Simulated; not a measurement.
# Nb3Br2: one candidate structure, part 4 of 4

Where does Nb3Br2 go from the start given, anti-corundum type (R-3c, No. 167)?

DFT PBE, scalar-relativistic, plane waves, PAW. The steps go on from the part before.

**5. The same system, input altered**

input.yaml

```yaml
crystal:
  lattice:
    - [3.447292437, 1.9902952165, 4.6826489911]
    - [-3.447292437, 1.9902952165, 4.6826489911]
    - [0.0, -3.980590433, 4.6826489911]
  atoms:
    - { symbol: Nb, position: [0.0031081648, 0.4968918352, 0.75] }
    - { symbol: Nb, position: [0.75, 0.0031081648, 0.4968918352] }
    - { symbol: Nb, position: [0.4968918352, 0.75, 0.0031081648] }
    - { symbol: Nb, position: [0.9968918352, 0.5031081648, 0.25] }
    - { symbol: Nb, position: [0.25, 0.9968918352, 0.5031081648] }
    - { symbol: Nb, position: [0.5031081648, 0.25, 0.9968918352] }
    - { symbol: Br, position: [0.895337867, 0.895337867, 0.895337867] }
    - { symbol: Br, position: [0.604662133, 0.604662133, 0.604662133] }
    - { symbol: Br, position: [0.104662133, 0.104662133, 0.104662133] }
    - { symbol: Br, position: [0.395337867, 0.395337867, 0.395337867] }
basis:
  ecutwfc: 420
kpoints:
  mp_grid: { grid: [6, 6, 6] }
hamiltonian:
  xc: pbe
scf:
  occupations: { method: gaussian, width: 0.1 }
output:
  forces: true
  eigenvalues: true
  stress: true
total_charge: 1
```

The run is started by

```sh
> dft run input.yaml --threads 1 --pin off --max-ram 2560MiB --backend cpu --events-out ev --progress --plain --runs-dir out
```

What it wrote (excerpt; [...] marks lines left out):

```text
Warning: RAYON_NUM_THREADS=1 ignored (pool sized by the plan → 1); use --threads N
[...]
Pseudopotentials: kind: paw
Pseudopotential: Nb, paw, valence charge 13, recommended cutoff 420 eV (normal), Nb.paw
Pseudopotential: Br, paw, valence charge 7, recommended cutoff 420 eV (normal), Br.paw
Functional definition: PBE
[...]
Crystal: 10 atoms, lattice volume = 192.770 Å³
[...]
  atom   5  Nb    -0.07651414     0.13252638     0.00000000
  atom   6  Nb    -0.07651414    -0.13252638     0.00000000
  atom   7  Br     0.00000000     0.00000000    -0.00082118
  atom   8  Br     0.00000000    -0.00000000     0.00082118
[...]
--- Stress (GPa, compression-positive) ---
        1.503200      -0.000000       0.000000
       -0.000000       1.503200      -0.000000
       -0.000000      -0.000000       3.132020
  P = ⅓ Tr σ = 2.0461 GPa (20.461 kbar)
--- Band table (eV; the first three rows and the last of 32) ---
[...]
```

It took 22 s on 1 thread of Arm Neoverse V1, shared host; peak memory 0.58 GiB.

**6. Can this result be trusted?**

This run ends as converged. Convergence says nothing about whether the input makes sense.

The suspect setting: total_charge is 1. The typed charge changes the electron count, so this is no longer the system that was meant.

The way back: delete total_charge (the default then holds).

```csv
run,ending,energy change,pressure (GPa),gap (eV),force (eV/Å),cycles,time
step 4,converged,-,0.0,0.00,0.00,-,2.2 min
altered,converged,not comparable,2.0,0.00,0.15,7,22 s
```

After a change of charge the difference of the totals has no physical meaning; the pressure goes from 0.0 to 2.0 GPa and the largest force goes from 0.00 to 0.15 eV/Å. A charged periodic cell is neutralised by a uniform background, so its energy and pressure also depend on the cell's size.

**7. Results**

The summary covers parts 1 to 4. Changes of volume or cell count from the first structure of part 1.

Formation energies count from the elements, computed with the same settings in runs not shown here.

| quantity | value |
| --- | --- |
| cell (conventional) | a = 6.895 Å, b = 6.895 Å, c = 14.048 Å, α = 90.00°, β = 90.00°, γ = 120.00° |
| space group | R-3c (No. 167) |
| volume | 19.28 Å³/atom |
| gap on the mesh | none (metal) |
| formation energy from the elements | +0.593 eV/atom |

What this shows: The space group stayed R-3c, and from the first guess the volume went from 21.76 to 19.28 Å³/atom. The formation energy of +0.59 eV/atom is positive, so the elements lie lower than this structure; another structure of the compound can lie lower.
